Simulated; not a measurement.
# BC3: one candidate structure, part 2 of 4

Aim: relax BC3 from this start, TiAl3 (D0_22) type (I4/mmm, No. 139), and see where it ends.

DFT PBE, scalar-relativistic, plane waves, PAW. Earlier steps stand in the parts before.

## Step 3: A loose first relaxation

File input.yaml:

```yaml
crystal:
  lattice:
    - [-1.4857937997, 1.4857937997, 3.3189160201]
    - [1.4857937997, -1.4857937997, 3.3189160201]
    - [1.4857937997, 1.4857937997, -3.3189160201]
  atoms:
    - { symbol: B, position: [0.0, 0.0, 0.0] }
    - { symbol: C, position: [0.5, 0.5, 0.0] }
    - { symbol: C, position: [0.25, 0.75, 0.5] }
    - { symbol: C, position: [0.75, 0.25, 0.5] }
basis:
  ecutwfc: 420
kpoints:
  mp_grid: { grid: [8, 8, 8] }
hamiltonian:
  xc: pbe
scf:
  occupations: { method: gaussian, width: 0.1 }
  lower_state_search: "off"
output:
  forces: true
  stress: true
  eigenvalues: true
relax:
  adjacent_minimum: "off"
  f_tol: 0.04
  max_steps: 70
  cell: { stress_tol: 0.4 }
```

On the command line:

```bash
dft run input.yaml --threads 1 --pin off --max-ram 2560MiB --backend cpu --events-out ev --progress --plain --runs-dir out
```

The program printed:

```text
Warning: RAYON_NUM_THREADS=1 ignored (pool sized by the plan → 1); use --threads N
Engine: dft, aarch64-unknown-linux-gnu
Pseudopotentials: kind: paw
Pseudopotential: B, paw, valence charge 3, recommended cutoff 420 eV (normal), B.paw
Pseudopotential: C, paw, valence charge 4, recommended cutoff 420 eV (normal), C.paw
Functional definition: PBE
  parameter kappa = 0.804
  parameter beta = 0.06672455060314922
  exchange = pbe_x(kappa = kappa, mu = beta*pi^2/3)
  correlation = pbe_c(beta = beta)
Crystal: 4 atoms, lattice volume = 29.307 Å³
Basis set: ecut = 420 eV, 559 PW (Γ), exchange–correlation on 54×54×54 points (8 copies of the dense FFT grid, shifted against one another)
Bands: 12, of which v1, the nominal top of the filled ones, is band 8 counted from 1 (7 counted from 0)
Symmetry: 16 space group operations
Space group: I4/mmm (ITA 139), of the structure as read, at distance tolerance 3.1e-5 Å
k-points: 59 of 512
Non-local potential: B, projectors of the file, l = 0: 2, l = 1: 2, l = 2: 1
Non-local potential: C, projectors of the file, l = 0: 2, l = 1: 2, l = 2: 1
PAW form: soft (Blöchl's): semilocal exchange-correlation on the pseudo side does not see the compensation charge
PAW one-centre angular grid: B, 110 points (default); XC on 64 Gauss nodes
PAW one-centre angular grid: C, 110 points (default); XC on 64 Gauss nodes
Initial density: superposition of atomic densities (neutral atoms: chi_scale 0, normalization atom), corrected by the library's trained network
Initial wavefunctions: pseudopotential atomic-orbital guess
Functional: x = pbe(κ = 0.804, μ = 0.2195149727645171), c = pbe(β = 0.06672455060314922)
SCF iter   1: F=—  HF=-893.764523 eV  |F-HF|=—  |Δ(HF+E_count)|=         —  Δρ=4.58e-3  dr2=2.45e-3  ethr=1.77e-3  ⟨swp⟩=5.0  Hψ=3699  notcnv=0
preconditioner: auto → Kerker (q_TF=auto, 2.440 Å⁻¹)  [metal: Δε(μ)=0.062 eV  Ē_g=9.797 eV  σ=0.100 eV  W_gap=0.33  n_scr=10 (ndim 8)  ℏωp=26.6 eV  f_vac=0.000  D(μ)=1.09/eV (n_scr^D=10)]
SCF iter   2: F=—  HF=-893.764355 eV  |F-HF|=—  |Δ(HF+E_count)|=   1.68e-4  Δρ=2.59e-3  dr2=8.32e-4  ethr=1.63e-5  ⟨swp⟩=1.1  Hψ=1199  notcnv=0
SCF iter   3: F=—  HF=-893.764458 eV  |F-HF|=—  |Δ(HF+E_count)|=   1.03e-4  Δρ=1.92e-4  dr2=4.91e-6  ethr=5.55e-6  ⟨swp⟩=1.2  Hψ=732  notcnv=0
SCF iter   4: F=—  HF=-893.764462 eV  |F-HF|=—  |Δ(HF+E_count)|=   3.57e-6  Δρ=5.16e-5  dr2=3.68e-7  ethr=3.28e-8  ⟨swp⟩=2.2  Hψ=1038  notcnv=0
iter 5 did not close the SCF: its close was put off for the readings that it lacked (scf_convergence_deferred on its scf_iter line)
SCF iter   5: F=-893.764462 eV  HF=-893.764462 eV  |F-HF|=7.39e-10  |Δ(HF+E_count)|=   1.56e-7  Δρ=5.50e-6  dr2=5.27e-9  ethr=2.46e-9  ⟨swp⟩=1.1  Hψ=719  notcnv=0
SCF iter   6: F=-893.764462 eV  HF=-893.764462 eV  |F-HF|=2.01e-11  |Δ(HF+E_count)|=   1.60e-9  Δρ=9.21e-7  dr2=1.71e-10  ethr=3.51e-11  ⟨swp⟩=1.8  Hψ=2280  notcnv=0
SCF 1 converged in 6 iterations: F = -893.764462 eV  dr2 = 1.71e-10
relax step   1: F+E_penalty+E_count = -893.76446181 eV  Δ(F+E_penalty+E_count) = +0.000e0 eV  max|allowed force component| = 1.214e-17 eV/Å  Δτ_max = 0.0000 Å  P = -14.187 GPa  Ω = 29.307 Å³  (6 SCF iters, dr2 threshold 1.00e-7 eV, accepted)
[... from here on, the SCF cycles and remarks between the steps are left out ...]
relax step   2: F+E_penalty+E_count = -894.52011832 eV  Δ(F+E_penalty+E_count) = -7.557e-1 eV  max|allowed force component| = 1.301e-17 eV/Å  Δτ_max = 0.0000 Å  P = -12.729 GPa  Ω = 27.999 Å³  energy of the carried Pulay correction = +3.684e-3 eV  (6 SCF iters, dr2 threshold 4.00e-7 eV, accepted)
relax step   3: F+E_penalty+E_count = -895.59390832 eV  Δ(F+E_penalty+E_count) = -1.074e0 eV  max|allowed force component| = 6.939e-18 eV/Å  Δτ_max = 0.0000 Å  P = -9.783 GPa  Ω = 26.317 Å³  energy of the carried Pulay correction = +8.852e-3 eV  (6 SCF iters, dr2 threshold 4.00e-7 eV, accepted)
relax step   4: F+E_penalty+E_count = -896.85093586 eV  Δ(F+E_penalty+E_count) = -1.257e0 eV  max|allowed force component| = 5.421e-19 eV/Å  Δτ_max = 0.0000 Å  P = -1.514 GPa  Ω = 24.705 Å³  energy of the carried Pulay correction = +1.411e-2 eV  (6 SCF iters, dr2 threshold 4.00e-7 eV, accepted)
relax step   5: F+E_penalty+E_count = -897.53448377 eV  Δ(F+E_penalty+E_count) = -6.835e-1 eV  max|allowed force component| = 3.469e-18 eV/Å  Δτ_max = 0.0000 Å  P = +12.853 GPa  Ω = 23.969 Å³  energy of the carried Pulay correction = +1.642e-2 eV  (6 SCF iters, dr2 threshold 4.00e-7 eV, accepted)
relax step   6: F+E_penalty+E_count = -897.81571869 eV  Δ(F+E_penalty+E_count) = -2.812e-1 eV  max|allowed force component| = 1.626e-19 eV/Å  Δτ_max = 0.0000 Å  P = +6.159 GPa  Ω = 24.783 Å³  energy of the carried Pulay correction = +1.306e-2 eV  (6 SCF iters, dr2 threshold 4.00e-7 eV, accepted)
relax step   7: F+E_penalty+E_count = -898.03160137 eV  Δ(F+E_penalty+E_count) = -2.159e-1 eV  max|allowed force component| = 3.469e-18 eV/Å  Δτ_max = 0.0000 Å  P = +8.880 GPa  Ω = 24.994 Å³  energy of the carried Pulay correction = +1.191e-2 eV  (6 SCF iters, dr2 threshold 4.00e-7 eV, accepted)
relax step   8: F+E_penalty+E_count = -898.14819858 eV  Δ(F+E_penalty+E_count) = -1.166e-1 eV  max|allowed force component| = 1.301e-18 eV/Å  Δτ_max = 0.0000 Å  P = +0.496 GPa  Ω = 25.969 Å³  energy of the carried Pulay correction = +8.084e-3 eV  (6 SCF iters, dr2 threshold 4.00e-7 eV, accepted)
relax step   9: F+E_penalty+E_count = -898.25667352 eV  Δ(F+E_penalty+E_count) = -1.085e-1 eV  max|allowed force component| = 3.550e-30 eV/Å  Δτ_max = 0.0000 Å  P = +4.809 GPa  Ω = 26.061 Å³  energy of the carried Pulay correction = +7.352e-3 eV  (6 SCF iters, dr2 threshold 4.00e-7 eV, accepted)
relax step  10: F+E_penalty+E_count = -898.30983007 eV  Δ(F+E_penalty+E_count) = -5.316e-2 eV  max|allowed force component| = 1.735e-18 eV/Å  Δτ_max = 0.0000 Å  P = -2.810 GPa  Ω = 26.982 Å³  energy of the carried Pulay correction = +3.820e-3 eV  (6 SCF iters, dr2 threshold 4.00e-7 eV, accepted)
relax step  11: F+E_penalty+E_count = -898.36976743 eV  Δ(F+E_penalty+E_count) = -5.994e-2 eV  max|allowed force component| = 1.626e-19 eV/Å  Δτ_max = 0.0000 Å  P = -1.412 GPa  Ω = 27.196 Å³  energy of the carried Pulay correction = +2.676e-3 eV  (6 SCF iters, dr2 threshold 4.00e-7 eV, accepted)
relax step  12: F+E_penalty+E_count = -898.36110483 eV  Δ(F+E_penalty+E_count) = +8.663e-3 eV  max|allowed force component| = 9.758e-19 eV/Å  Δτ_max = 0.0000 Å  P = +5.162 GPa  Ω = 27.048 Å³  energy of the carried Pulay correction = +2.802e-3 eV  (6 SCF iters, dr2 threshold 4.00e-7 eV, rejected (line search))
relax step  13: F+E_penalty+E_count = -898.38101361 eV  Δ(F+E_penalty+E_count) = -1.125e-2 eV  max|allowed force component| = 3.253e-19 eV/Å  Δτ_max = 0.0000 Å  P = +0.637 GPa  Ω = 27.193 Å³  energy of the carried Pulay correction = +2.503e-3 eV  (6 SCF iters, accepted)
relax step  14: F+E_penalty+E_count = -898.38101632 eV  Δ(F+E_penalty+E_count) = -2.711e-6 eV  max|allowed force component| = 3.253e-19 eV/Å  Δτ_max = 0.0000 Å  P = +0.275 GPa  Ω = 27.219 Å³  energy of the carried Pulay correction = +2.419e-3 eV  (6 SCF iters, dr2 threshold 4.00e-7 eV, accepted)
relax step  15: F+E_penalty+E_count = -899.07789989 eV  Δ(F+E_penalty+E_count) = -6.969e-1 eV  max|allowed force component| = 4.337e-19 eV/Å  Δτ_max = 0.0000 Å  P = +11.863 GPa  Ω = 27.219 Å³  stress off target by 3.73e1 GPa  SCF on the basis re-selected at this cell (its energy is not comparable with the rows above)  (6 SCF iters)
relax step  16: F+E_penalty+E_count = -899.22228235 eV  Δ(F+E_penalty+E_count) = -1.444e-1 eV  max|allowed force component| = 9.758e-19 eV/Å  Δτ_max = 0.0000 Å  P = +10.256 GPa  Ω = 27.818 Å³  energy of the carried Pulay correction = -2.299e-3 eV  (6 SCF iters, dr2 threshold 4.00e-7 eV, accepted)
relax step  17: F+E_penalty+E_count = -899.37901491 eV  Δ(F+E_penalty+E_count) = -1.567e-1 eV  max|allowed force component| = 1.626e-19 eV/Å  Δτ_max = 0.0000 Å  P = +6.521 GPa  Ω = 28.738 Å³  energy of the carried Pulay correction = -5.774e-3 eV  (6 SCF iters, dr2 threshold 4.00e-7 eV, accepted)
relax step  18: F+E_penalty+E_count = -899.50764412 eV  Δ(F+E_penalty+E_count) = -1.286e-1 eV  max|allowed force component| = 1.626e-19 eV/Å  Δτ_max = 0.0000 Å  P = +7.478 GPa  Ω = 29.351 Å³  energy of the carried Pulay correction = -7.898e-3 eV  (6 SCF iters, dr2 threshold 4.00e-7 eV, accepted)
relax step  19: F+E_penalty+E_count = -899.59738649 eV  Δ(F+E_penalty+E_count) = -8.974e-2 eV  max|allowed force component| = 5.421e-19 eV/Å  Δτ_max = 0.0000 Å  P = +4.484 GPa  Ω = 30.286 Å³  energy of the carried Pulay correction = -1.123e-2 eV  (6 SCF iters, dr2 threshold 4.00e-7 eV, accepted)
relax step  20: F+E_penalty+E_count = -899.66604900 eV  Δ(F+E_penalty+E_count) = -6.866e-2 eV  max|allowed force component| = 1.735e-18 eV/Å  Δτ_max = 0.0000 Å  P = +2.922 GPa  Ω = 31.129 Å³  energy of the carried Pulay correction = -1.409e-2 eV  (6 SCF iters, dr2 threshold 4.00e-7 eV, accepted)
relax step  21: F+E_penalty+E_count = -899.70222822 eV  Δ(F+E_penalty+E_count) = -3.618e-2 eV  max|allowed force component| = 7.318e-19 eV/Å  Δτ_max = 0.0000 Å  P = +1.445 GPa  Ω = 32.003 Å³  energy of the carried Pulay correction = -1.696e-2 eV  (6 SCF iters, dr2 threshold 4.00e-7 eV, accepted)
relax step  22: F+E_penalty+E_count = -899.71275683 eV  Δ(F+E_penalty+E_count) = -1.053e-2 eV  max|allowed force component| = 1.003e-18 eV/Å  Δτ_max = 0.0000 Å  P = +0.082 GPa  Ω = 32.773 Å³  energy of the carried Pulay correction = -1.942e-2 eV  (6 SCF iters, dr2 threshold 4.00e-7 eV, accepted)
relax step  23: F+E_penalty+E_count = -899.71279512 eV  Δ(F+E_penalty+E_count) = -3.829e-5 eV  max|allowed force component| = 8.674e-19 eV/Å  Δτ_max = 0.0000 Å  P = -0.056 GPa  Ω = 32.960 Å³  energy of the carried Pulay correction = -2.000e-2 eV  (6 SCF iters, dr2 threshold 4.00e-7 eV, accepted)
relax step  24: F+E_penalty+E_count = -899.83600978 eV  Δ(F+E_penalty+E_count) = -1.232e-1 eV  max|allowed force component| = 7.589e-19 eV/Å  Δτ_max = 0.0000 Å  P = +3.092 GPa  Ω = 32.960 Å³  stress off target by 7.14e0 GPa  SCF on the basis re-selected at this cell (its energy is not comparable with the rows above)  (6 SCF iters)
relax step  25: F+E_penalty+E_count = -899.86530188 eV  Δ(F+E_penalty+E_count) = -2.929e-2 eV  max|allowed force component| = 1.287e-19 eV/Å  Δτ_max = 0.0000 Å  P = +2.280 GPa  Ω = 33.850 Å³  energy of the carried Pulay correction = -3.002e-3 eV  (6 SCF iters, dr2 threshold 4.00e-7 eV, accepted)
relax step  26: F+E_penalty+E_count = -899.88235220 eV  Δ(F+E_penalty+E_count) = -1.705e-2 eV  max|allowed force component| = 8.640e-20 eV/Å  Δτ_max = 0.0000 Å  P = +1.109 GPa  Ω = 34.795 Å³  energy of the carried Pulay correction = -6.931e-3 eV  (6 SCF iters, dr2 threshold 4.00e-7 eV, accepted)
relax step  27: F+E_penalty+E_count = -899.88962672 eV  Δ(F+E_penalty+E_count) = -7.275e-3 eV  max|allowed force component| = 2.268e-30 eV/Å  Δτ_max = 0.0000 Å  P = +0.484 GPa  Ω = 35.719 Å³  energy of the carried Pulay correction = -1.156e-2 eV  (6 SCF iters, dr2 threshold 4.00e-7 eV, accepted)
relax step  28: F+E_penalty+E_count = -899.88917261 eV  Δ(F+E_penalty+E_count) = +4.541e-4 eV  max|allowed force component| = 1.735e-18 eV/Å  Δτ_max = 0.0000 Å  P = +0.103 GPa  Ω = 36.450 Å³  energy of the carried Pulay correction = -1.587e-2 eV  (6 SCF iters, dr2 threshold 4.00e-7 eV, accepted)
relax step  29: F+E_penalty+E_count = -899.88784605 eV  Δ(F+E_penalty+E_count) = +1.327e-3 eV  max|allowed force component| = 1.626e-19 eV/Å  Δτ_max = 0.0000 Å  P = +0.000 GPa  Ω = 36.701 Å³  energy of the carried Pulay correction = -1.749e-2 eV  (6 SCF iters, accepted)
relax step  30: F+E_penalty+E_count = -899.91527348 eV  Δ(F+E_penalty+E_count) = -2.743e-2 eV  max|allowed force component| = 3.591e-19 eV/Å  Δτ_max = 0.0000 Å  P = +0.241 GPa  Ω = 36.701 Å³  stress off target by 1.20e0 GPa  SCF on the basis re-selected at this cell (its energy is not comparable with the rows above)  (6 SCF iters)
relax step  31: F+E_penalty+E_count = -899.91693651 eV  Δ(F+E_penalty+E_count) = -1.663e-3 eV  max|allowed force component| = 5.421e-20 eV/Å  Δτ_max = 0.0000 Å  P = +0.097 GPa  Ω = 37.582 Å³  energy of the carried Pulay correction = -2.873e-3 eV  (6 SCF iters, dr2 threshold 4.00e-7 eV, accepted)
relax step  32: F+E_penalty+E_count = -899.91598290 eV  Δ(F+E_penalty+E_count) = +9.536e-4 eV  max|allowed force component| = 3.253e-19 eV/Å  Δτ_max = 0.0000 Å  P = +0.033 GPa  Ω = 38.196 Å³  energy of the carried Pulay correction = -5.159e-3 eV  (6 SCF iters, dr2 threshold 4.00e-7 eV, accepted)
relax step  33: F+E_penalty+E_count = -899.91427275 eV  Δ(F+E_penalty+E_count) = +1.710e-3 eV  max|allowed force component| = 8.674e-19 eV/Å  Δτ_max = 0.0000 Å  P = -0.003 GPa  Ω = 38.757 Å³  energy of the carried Pulay correction = -7.461e-3 eV  (6 SCF iters, accepted)
relax step  34: F+E_penalty+E_count = -899.91243834 eV  Δ(F+E_penalty+E_count) = +1.834e-3 eV  max|allowed force component| = 1.897e-19 eV/Å  Δτ_max = 0.0000 Å  P = -0.019 GPa  Ω = 39.196 Å³  energy of the carried Pulay correction = -9.419e-3 eV  (6 SCF iters, accepted)
relax step  35: F+E_penalty+E_count = -899.92561648 eV  Δ(F+E_penalty+E_count) = -1.318e-2 eV  max|allowed force component| = 3.253e-19 eV/Å  Δτ_max = 0.0000 Å  P = +0.097 GPa  Ω = 39.196 Å³  stress off target by 5.25e-1 GPa  SCF on the basis re-selected at this cell (its energy is not comparable with the rows above)  (6 SCF iters)
relax step  36: F+E_penalty+E_count = -899.92529816 eV  Δ(F+E_penalty+E_count) = +3.183e-4 eV  max|allowed force component| = 4.743e-19 eV/Å  Δτ_max = 0.0000 Å  P = +0.122 GPa  Ω = 40.057 Å³  energy of the carried Pulay correction = -2.637e-3 eV  (6 SCF iters, dr2 threshold 4.00e-7 eV, accepted)
relax step  37: F+E_penalty+E_count = -899.92818643 eV  Δ(F+E_penalty+E_count) = -2.888e-3 eV  max|allowed force component| = 4.066e-20 eV/Å  Δτ_max = 0.0000 Å  P = +0.132 GPa  Ω = 40.057 Å³  stress off target by 3.81e-1 GPa  SCF on the basis re-selected at this cell (its energy is not comparable with the rows above)  (6 SCF iters)
basis re-selected at this cell: Δ(F+E_penalty+E_count) = -2.888e-3 eV, ΔP = +0.010 GPa vs the last step (what re-selecting the basis moved, of the pressure what is left beyond the Pulay correction that the steps carried, after the strain that the cell walked since its last selection, with what the two solves' SCF thresholds leave and, on support functions, any second-order correction that the steps lacked; it is no measure of the basis error at this ecutwfc). The dense FFT grid was sized anew with the basis: this SCF ran on 54×54×54 points, the steps before it on 50×50×50, so part of this shift can come from that change (see relax.cell in the input reference). This SCF's stress stands 3.81e-1 GPa from its target on what of the cell is left free (relax.cell.stress_tol is 4.00e-1 GPa) and its largest allowed force component is 4.07e-20 eV/Å (relax.f_tol is 4.00e-2 eV/Å): within both
SCF converged after 6 iterations
Free energy (F): -899.928186 eV
Harris-Foulkes:  -899.928186 eV  (|F-HF|=1.14e-13)
Internal energy: -899.924327 eV  (E = F + TS)
E sigma→0 (E₀):  -899.926257 eV
Entropy (-TS):   -0.003859 eV (-0.965 meV/atom)
Fermi energy:    5.488078 eV
--- Per-component energies (eV) ---
  E_band       = -29.546780
  E_kinetic    = 306.061565
  E_local      = -551.844468  (includes V_loc(G=0)·N_el)
  E_nonlocal   = 94.076066
  E_hartree    = 177.001562
  E_xc         = -172.902888
  E_vxc        = -212.249305  (∫ρ·V_xc dr)
  E_paw        = -373.844604  (= ΣΔE_a)
  E_vpaw       = -19.593779  (= ΣTr[D̂ρ^β])
  E_aug_tail   = 0.000016  (compensation charges beyond the density's cutoff)
  E_ewald      = -378.471576
  E_smearing   = -0.003859  (= −TS)
  E_closure    = 0.000000  (closes the sum)
  Σ components = -899.928186   (vs F -899.928186, Δ=0.00e0)
--- Forces (eV/Å), atoms counted from 1 ---
  atom   1  B      0.00000000    -0.00000000     0.00000000
  atom   2  C     -0.00000000     0.00000000    -0.00000000
  atom   3  C      0.00000000     0.00000000     0.00000000
  atom   4  C      0.00000000     0.00000000     0.00000000
  max |Σ_I F_I| component: 5.42e-20 eV/Å
--- Stress (GPa, compression-positive) ---
        0.007718       0.000000       0.000000
        0.000000       0.007718       0.000000
       -0.000000       0.000000       0.380542
  P = ⅓ Tr σ = 0.1320 GPa (1.320 kbar)
--- Band table (eV; the first three rows and the last of 59) ---
  k-point 0: bands = ["-13.3821", "-11.4238", "-1.7020", "-0.2141", "2.6605", "2.6605", "4.3263", "4.3263", "9.4280", "12.5418", "13.8579", "14.6647"]
  k-point 1: bands = ["-12.7230", "-10.8111", "-0.9138", "0.5582", "1.0490", "1.8352", "2.4754", "3.8970", "10.1983", "12.4071", "14.1521", "14.2115"]
  k-point 2: bands = ["-10.7629", "-8.9997", "-1.7086", "-0.5221", "0.3652", "1.3842", "2.7955", "2.8817", "9.5803", "9.8346", "11.6141", "11.7457"]
  k-point 58: bands = ["-13.3800", "-11.4295", "-1.2993", "-0.7409", "2.6608", "2.6608", "4.3268", "4.3268", "11.4144", "11.7228", "12.5415", "13.8598"]
--- Relaxed structure (32 steps of the walk, 31 accepted, 5 SCFs on fresh bases) ---
  F+E_penalty+E_count = -899.92818643 eV   max|allowed force component| = 4.066e-20 eV/Å   (the final SCF, on the basis selected at the relaxed cell)
  cell:  # Å, volume = 40.0567 Å³
    - [-1.1616603068253224, 1.1616603068253224, 7.420908731419658]
    - [1.1616603068253224, -1.1616603068253224, 7.420908731419658]
    - [1.1616603068253224, 1.1616603068253224, -7.420908731419658]
  atoms:
    - { symbol: B, position: [5.932082867689006e-36, -1.5175953312210954e-35, -1.7911766833318408e-35] }
    - { symbol: C, position: [0.5, 0.5, -1.982759184699064e-34] }
    - { symbol: C, position: [0.24999999999999997, 0.75, 0.49999999999999994] }
    - { symbol: C, position: [0.75, 0.24999999999999997, 0.49999999999999994] }
```

It took 70 s on 1 thread of Arm Neoverse V2, shared host; peak memory 0.42 GiB.

Step by step:

```csv
step,E - E(step 1) (eV/cell),largest force component (eV/Å),pressure (GPa),volume (Å³)
1,0.0000,0.0000,-14.19,29.31
2,-0.7557,0.0000,-12.73,28.00
3,-1.8294,0.0000,-9.78,26.32
4,-3.0865,0.0000,-1.51,24.71
5,-3.7700,0.0000,12.85,23.97
6,-4.0513,0.0000,6.16,24.78
7,-4.2671,0.0000,8.88,24.99
8,-4.3837,0.0000,0.50,25.97
9,-4.4922,0.0000,4.81,26.06
10,-4.5454,0.0000,-2.81,26.98
11,-4.6053,0.0000,-1.41,27.20
12,-4.5966,0.0000,5.16,27.05
13,-4.6166,0.0000,0.64,27.19
14,-4.6166,0.0000,0.28,27.22
15,-5.3134,0.0000,11.86,27.22
16,-5.4578,0.0000,10.26,27.82
17,-5.6146,0.0000,6.52,28.74
18,-5.7432,0.0000,7.48,29.35
19,-5.8329,0.0000,4.48,30.29
20,-5.9016,0.0000,2.92,31.13
21,-5.9378,0.0000,1.44,32.00
22,-5.9483,0.0000,0.08,32.77
23,-5.9483,0.0000,-0.06,32.96
24,-6.0715,0.0000,3.09,32.96
25,-6.1008,0.0000,2.28,33.85
26,-6.1179,0.0000,1.11,34.80
27,-6.1252,0.0000,0.48,35.72
28,-6.1247,0.0000,0.10,36.45
29,-6.1234,0.0000,0.00,36.70
30,-6.1508,0.0000,0.24,36.70
31,-6.1525,0.0000,0.10,37.58
32,-6.1515,0.0000,0.03,38.20
33,-6.1498,0.0000,0.00,38.76
34,-6.1480,0.0000,-0.02,39.20
35,-6.1612,0.0000,0.10,39.20
36,-6.1608,0.0000,0.12,40.06
37,-6.1637,0.0000,0.13,40.06
```

Step 1 is the start. Steps 15, 24, 30, 35, 37 each repeat the geometry before them on a plane-wave basis chosen anew, so the energy can jump there without any move. Step 12 was tried and not accepted. The walk judges its steps with a correction for the finite basis (Pulay term) that this column leaves out, so accepted steps can climb here and lower ones be refused.

Lengths and angles in the start's conventional setting:

|  | before | after | change |
| --- | --- | --- | --- |
| a (Å) | 2.972 | 2.323 | -21.8 % |
| b (Å) | 2.972 | 2.323 | -21.8 % |
| c (Å) | 6.638 | 14.842 | +123.6 % |
| volume (Å³/atom) | 7.33 | 10.01 | +36.7 % |
| shortest distance (Å) | 2.101 | 1.643 | -21.8 % |
| space group (0.01 Å) | I4/mmm | I4/mmm | same |

The end holds layers, chains or molecules that no bond joins, and this functional has no dispersion term, so the space between them comes out too large.

Forces and stress were held to the start's 16 operations: a distortion of lower symmetry was not tested.

(Continued in part 3 of 4.)
